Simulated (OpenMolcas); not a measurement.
# A workflow on [MoSCl5]2− (SMILES [S]=[Mo-2]([Cl])([Cl])([Cl])([Cl])[Cl])

Wanted: a series of 10 runs (ROHF/ANO-R0, CASSCF(7,8)/ANO-R1, CASPT2[IPEA 0](7,8)/ANO-R1, SC-NEVPT2(7,8)/ANO-R1, MC-PDFT[tOreLYP](7,8)/ANO-R1) of Cl5MoS. 

The calculation is run with OpenMolcas 26.06.

## Step 1: The system as given

[MoSCl5]2− has 7 atoms, charge -2, and is taken as a doublet. As SMILES, `[S]=[Mo-2]([Cl])([Cl])([Cl])([Cl])[Cl]`. The shape comes from GFN2-xTB, which is rough for such elements, and wasn't checked as a minimum.

Bond lengths: Mo1–S2 2.160 Å, Mo1–Cl3 2.602 Å, Mo1–Cl4 2.420 Å, Mo1–Cl5 2.423 Å, Mo1–Cl6 2.421 Å, Mo1–Cl7 2.424 Å. Some angles: S2–Mo1–Cl3 179.5°, S2–Mo1–Cl4 99.0°, S2–Mo1–Cl5 98.2°, S2–Mo1–Cl6 98.7°, S2–Mo1–Cl7 98.4°, Cl3–Mo1–Cl4 81.3°, Cl3–Mo1–Cl5 81.4°, Cl3–Mo1–Cl6 81.6°, Cl3–Mo1–Cl7 81.2°, Cl4–Mo1–Cl5 162.7°.

## Step 2: The energy at ROHF/ANO-R0 (sfX2C) (run 1)

The input, geom.xyz:

```xyz
7

Mo     0.025040    -0.001850     0.269180
S      0.212440    -0.032500     2.420730
Cl    -0.215360     0.019170    -2.321590
Cl     2.372900     0.039340    -0.316890
Cl    -2.394090    -0.025920     0.131430
Cl    -0.032120     2.396230    -0.060230
Cl     0.031180    -2.394470    -0.122630
```

The input, step1.inp:

```
&GATEWAY
  Coord = geom.xyz
  Basis = ANO-R0
  Group = NoSym

&SEWARD

&SCF
  UHF
  Charge = -2
  Spin = 2
  PrOrbitals = 1

&RASSCF
  FileOrb = $Project.UnaOrb
  Spin = 2
  Nactel = 1 0 0
  Inactive = 72
  Ras2 = 1
  OutOrbitals = Canonical
  OrbListing = Few
```

Launch:

```bash
$ export MOLCAS_MEM=1860
$ pymolcas step1.inp > step1.log
```

The program printed:

```text
--- Start Module: gateway ---
[...]
--- Stop Module: gateway /rc=_RC_ALL_IS_WELL_ ---
[...]
      Basis functions           78
[...]
--- Start Module: scf ---
[...]
       Convergence after  38 Iterations
[...]
::    Total SCF energy                              -6749.1940837495
[...]
      Total spin, S                                     0.9762131774
[...]
--- Stop Module: scf /rc=_RC_ALL_IS_WELL_ ---
[...]
--- Start Module: rasscf ---
[...]
      Number of active orbitals                  1
[...]
      Spin quantum number                      0.5
[...]
      Active orbitals                            1
[...]
      Number of CSFs                             1
[...]
      Number of root(s) required                 1
[...]
      Convergence after 20 iterations
[...]
      printout of CI-coefficients larger than  0.05 for root  1
      energy=   -6749.156110
      conf/sym  1     Coeff  Weight
             1  u   1.00000 1.00000
      Natural orbitals and occupation numbers for root  1
      sym 1:   1.000000
      ************************************************************************************************************************
      *                                                    Final results                                                     *
[...]
::    RASSCF root number  1 Total energy:  -6749.15611017
[...]
      Total electronic charge=  145.000000
      Total            charge=   -2.000000
[...]
      Dipole Moment (debye):
      Origin of the operator (angstrom)=    0.0031   -0.0001    0.0318
                   X=  4.1912E-01               Y= -1.8877E-02               Z=  4.3070E+00           Total=  4.3274E+00
      Center of Charge (angstrom)
[...]
--- Stop Module: rasscf /rc=_RC_ALL_IS_WELL_ ---
[...]
```

Wall time 27 s (1 thread of Arm Neoverse V1, shared host); peak memory 0.48 GiB.

## Step 3: The vertical excitations at CASSCF(7,8)/ANO-R1 (sfX2C, RICD fitting, 10 states averaged) (run 2)

geom.xyz is that of step 2.

The input, step2.input:

```
&GATEWAY
 Coord=geom.xyz
 Basis=ANO-R0
 Group=NoSym

&SEWARD

&RASSCF
 FileOrb=$CurrDir/step1.RasOrb
 Alter=3
 1 55 70
 1 56 71
 1 58 72
 Spin=2
 Nactel=7 0 0
 Inactive=69
 Ras2=8
 CIRoot=10 10 1
 OrbListing=Nothing
>>> COPY $Project.RunFile RUNFIL1
>>> COPY $Project.RasOrb INPORB

&GATEWAY
 Coord=geom.xyz
 Basis=ANO-R1
 Group=NoSym
 RICD

&SEWARD
>>> COPY $Project.RunFile RUNFIL2

&EXPBAS

&RASSCF
 FileOrb=$Project.ExpOrb
 Spin=2
 Nactel=7 0 0
 Inactive=69
 Ras2=8
 CIRoot=10 10 1
 OrbListing=Few
 OrbAppear=Compact
```

Launch:

```bash
$ export MOLCAS_MEM=1860
$ pymolcas step2.input > step2.log
```

The program printed:

```text
--- Start Module: gateway ---
[...]
--- Stop Module: gateway /rc=_RC_ALL_IS_WELL_ ---
[...]
      Basis functions           78
[...]
      Number of active orbitals                  8
[...]
      Spin quantum number                      0.5
[...]
      Active orbitals                            8
[...]
      Number of CSFs                          2352
[...]
      Number of root(s) required                10
[...]
      Convergence after 58 iterations
[...]
      printout of CI-coefficients larger than  0.05 for root  1
      energy=   -6749.238218
      conf/sym  11111111     Coeff  Weight
             1  222u0000   0.89388 0.79902
             9  22udu000  -0.24685 0.06094
            20  u22d000u  -0.05729 0.00328
            45  22uud000   0.10492 0.01101
           117  220u2000   0.28676 0.08223
           161  u2duu00d   0.06949 0.00483
[...]
      Natural orbitals and occupation numbers for root  1
      sym 1:   1.960771   1.967558   1.760067   0.998229   0.238434   0.003262   0.031844   0.039835
      Natural orbitals and occupation numbers for root  2
      sym 1:   1.962401   1.966611   1.761449   0.005750   0.235202   0.996048   0.035455   0.037086
      Natural orbitals and occupation numbers for root  3
      sym 1:   1.962972   1.968681   1.767561   0.264423   0.954229   0.016436   0.031192   0.034505
[...]
::    RASSCF root number  1 Total energy:  -6749.23821837
::    RASSCF root number  2 Total energy:  -6749.21174925
[...]
      Basis functions          148
[...]
      Convergence after 58 iterations
[...]
      Natural orbitals and occupation numbers for root  7
      sym 1:   1.961905   1.479307   1.501057   0.998299   0.498238   0.520003   0.004318   0.036874
      Natural orbitals and occupation numbers for root  8
      sym 1:   1.962232   1.563976   1.554132   0.776796   0.436219   0.446348   0.221439   0.038856
      Natural orbitals and occupation numbers for root  9
      sym 1:   1.965953   1.737510   1.229377   1.156640   0.595534   0.272450   0.008704   0.033832
      Natural orbitals and occupation numbers for root 10
      sym 1:   1.965954   1.229481   1.737274   1.157795   0.273002   0.593944   0.008716   0.033834
      ************************************************************************************************************************
      *                                                    Final results                                                     *
[...]
::    RASSCF root number  7 Total energy:  -6749.67901484
::    RASSCF root number  8 Total energy:  -6749.67592514
::    RASSCF root number  9 Total energy:  -6749.65968301
::    RASSCF root number 10 Total energy:  -6749.65963459
[...]
```

Run time: 3 min. Hardware: 1 thread of Arm Neoverse V1, shared host; peak memory 0.48 GiB.

The roots found:

```csv
excited state,energy (eV)
1,1.416
2,1.417
3,2.787
4,3.044
5,3.047
6,3.100
7,3.184
8,3.626
9,3.627
```

Runs 3 to 8 aren't shown in full; the table further down has their settings and results.

## Step 4: The energy at CASPT2[IPEA 0](7,8)/ANO-R1 (sfX2C, RICD fitting, ipea shift 0 Eh, pt2 variant SS) (run 9)

geom.xyz is that of step 3.

The input, step9.inp:

```
* Cl5MoS CASPT2

&GATEWAY
 Coord
 geom.xyz
 Basis
 ANO-R1
 Group
 NoSym
 RICD

&SEWARD

&RASSCF
 FileOrb
 $CurrDir/step2.RasOrb
 Spin
 2
 Nactel
 7 0 0
 Inactive
 69
 Ras2
 8
 OrbListing
 Few
 OrbAppear
 Compact

&CASPT2
 IPEA
 0
 Imaginary
 0.1
```

Launch:

```bash
$ export MOLCAS_MEM=1860
$ pymolcas step9.inp > step9.log
```

The program printed:

```text
--- Start Module: gateway ---
[...]
--- Stop Module: gateway /rc=_RC_ALL_IS_WELL_ ---
[...]
      Basis functions          148
[...]
--- Start Module: rasscf ---
[...]
      Number of active orbitals                  8
[...]
      Spin quantum number                      0.5
[...]
      Active orbitals                            8
[...]
      Number of CSFs                          2352
[...]
      Number of root(s) required                 1
[...]
      Convergence after 56 iterations
[...]
      printout of CI-coefficients larger than  0.05 for root  1
      energy=   -6749.805662
      conf/sym  11111111     Coeff  Weight
             1  222u0000  -0.92318 0.85227
            10  22ud0u00  -0.10447 0.01091
            13  2u2du000   0.10491 0.01101
           120  220u0200  -0.14787 0.02187
           134  2ududu00   0.06575 0.00432
           135  2uduud00   0.11352 0.01289
[...]
      Natural orbitals and occupation numbers for root  1
      sym 1:   1.950633   1.880675   1.879129   0.999480   0.119159   0.117628   0.006429   0.046867
      ************************************************************************************************************************
      *                                                    Final results                                                     *
[...]
::    RASSCF root number  1 Total energy:  -6749.80566239
[...]
      Total electronic charge=  145.000000
      Total            charge=   -2.000000
[...]
      Dipole Moment (debye):
      Origin of the operator (angstrom)=    0.0031   -0.0001    0.0318
                   X=  6.0517E-01               Y= -5.0784E-02               Z=  6.4806E+00           Total=  6.5090E+00
      Center of Charge (angstrom)
[...]
--- Stop Module: rasscf /rc=_RC_ALL_IS_WELL_ ---
[...]
--- Start Module: caspt2 ---
[...]
      E2 (Variational):          -1.1607944842
      Total energy:           -6750.9664568699
[...]
      Reference weight:           0.67338
[...]
::    CASPT2 Root  1     Total energy:  -6750.96645687
[...]
--- Stop Module: caspt2 /rc=_RC_ALL_IS_WELL_ ---
[...]
```

It took 2.1 min on 1 thread of Arm Neoverse V1, shared host; peak memory 0.28 GiB.

## Step 5: The energy at SC-NEVPT2(7,8)/ANO-R1 (sfX2C, RICD fitting, pt2 variant SC-NEVPT2) (run 10)

geom.xyz is that of step 4.

The input, step10.input:

```
* Cl5MoS NEVPT2

&GATEWAY
 COORD=geom.xyz
 BASIS=ANO-R1
 GROUP=NoSym
 RICD

&SEWARD

&RASSCF
 FILEORB=$CurrDir/step2.RasOrb
 SPIN=2
 NACTEL=7 0 0
 INACTIVE=69
 RAS2=8
 ORBLISTING=Few
 ORBAPPEAR=Compact

&CASPT2
 SC-NEVPT2
```

Launch:

```bash
$ export MOLCAS_MEM=1860
$ pymolcas step10.input > step10.log
```

The program printed:

```text
--- Start Module: gateway ---
[...]
--- Stop Module: gateway /rc=_RC_ALL_IS_WELL_ ---
[...]
      Basis functions          148
[...]
--- Start Module: rasscf ---
[...]
      Number of active orbitals                  8
[...]
      Spin quantum number                      0.5
[...]
      Active orbitals                            8
[...]
      Number of CSFs                          2352
[...]
      Number of root(s) required                 1
[...]
      Convergence after 56 iterations
[...]
      printout of CI-coefficients larger than  0.05 for root  1
      energy=   -6749.805662
      conf/sym  11111111     Coeff  Weight
             1  222u0000  -0.92318 0.85227
            10  22ud0u00  -0.10447 0.01091
            13  2u2du000   0.10491 0.01101
           120  220u0200  -0.14787 0.02187
           134  2ududu00   0.06575 0.00432
           135  2uduud00   0.11352 0.01289
[...]
      Natural orbitals and occupation numbers for root  1
      sym 1:   1.950633   1.880675   1.879129   0.999480   0.119159   0.117628   0.006429   0.046867
      ************************************************************************************************************************
      *                                                    Final results                                                     *
[...]
::    RASSCF root number  1 Total energy:  -6749.80566239
[...]
      Total electronic charge=  145.000000
      Total            charge=   -2.000000
[...]
      Dipole Moment (debye):
      Origin of the operator (angstrom)=    0.0031   -0.0001    0.0318
                   X=  6.0517E-01               Y= -5.0784E-02               Z=  6.4806E+00           Total=  6.5090E+00
      Center of Charge (angstrom)
[...]
--- Stop Module: rasscf /rc=_RC_ALL_IS_WELL_ ---
[...]
--- Start Module: caspt2 ---
[...]
      E2 (Variational):          -1.1359447206
[...]
      E2 (Variational):          -1.1338138686
      Total energy:           -6750.9394762543
[...]
      Reference weight:           0.68827
[...]
::    SC-NEVPT2 Root  1     Total energy:  -6750.93947625
[...]
--- Stop Module: caspt2 /rc=_RC_ALL_IS_WELL_ ---
[...]
```

Run time: 2.1 min. Hardware: 1 thread of Arm Neoverse V1, shared host; peak memory 0.28 GiB.

## Step 6: All runs side by side

```
run                                                                                                                    level  integral approximation       task     partner   energy (Eh)  wall time
  1                                                                                                      ROHF/ANO-R0 (sfX2C)                    none     energy        base  -6749.156110       27 s
  2                                                             CASSCF(7,8)/ANO-R1 (sfX2C, RICD fitting, 10 states averaged)                    RICD    excited        base  -6749.792930      3 min
  3                                           CASSCF(7,8)/ANO-R1 (sfX2C, RICD fitting, multiplet size 2, 10 states averaged)                    RICD  magnetism        base  -6749.792931       54 s
  4  CASPT2[IPEA 0](7,8)/ANO-R1 (sfX2C, RICD fitting, ipea shift 0 Eh, multiplet size 2, pt2 variant SS, 10 states averaged)                    RICD  magnetism        base  -6750.969219    3.3 min
  5                                SC-NEVPT2(7,8)/ANO-R1 (sfX2C, RICD fitting, pt2 variant QD-SC-NEVPT2, 10 states averaged)                    RICD    excited        base  -6750.936400    2.8 min
  6                                                   MC-PDFT[tOreLYP](7,8)/ANO-R1 (sfX2C, RICD fitting, 10 states averaged)                    RICD    excited        base  -6757.246314       87 s
  7                                        CASPT2[IPEA 0](7,8)/ANO-R1 (sfX2C, RICD fitting, ipea shift 0 Eh, pt2 variant SS)                    RICD     energy  other spin  -6750.889989    2.2 min
  8                                                       SC-NEVPT2(7,8)/ANO-R1 (sfX2C, RICD fitting, pt2 variant SC-NEVPT2)                    RICD     energy  other spin  -6750.856071    2.1 min
  9                                        CASPT2[IPEA 0](7,8)/ANO-R1 (sfX2C, RICD fitting, ipea shift 0 Eh, pt2 variant SS)                    RICD     energy        base  -6750.966457    2.1 min
 10                                                       SC-NEVPT2(7,8)/ANO-R1 (sfX2C, RICD fitting, pt2 variant SC-NEVPT2)                    RICD     energy        base  -6750.939476    2.1 min
```

## Step 7: Summary of results

| quantity | value |
| --- | --- |
| run 10, SC-NEVPT2(7,8)/ANO-R1: total energy | -6750.93948 Eh |

What this shows: In run 1 the basis is minimal, so the values are rough. All runs together took 20 min, the longest 3.3 min.

A small anion of this charge may not be bound in the gas phase; the finite basis can hold electrons that would leave.
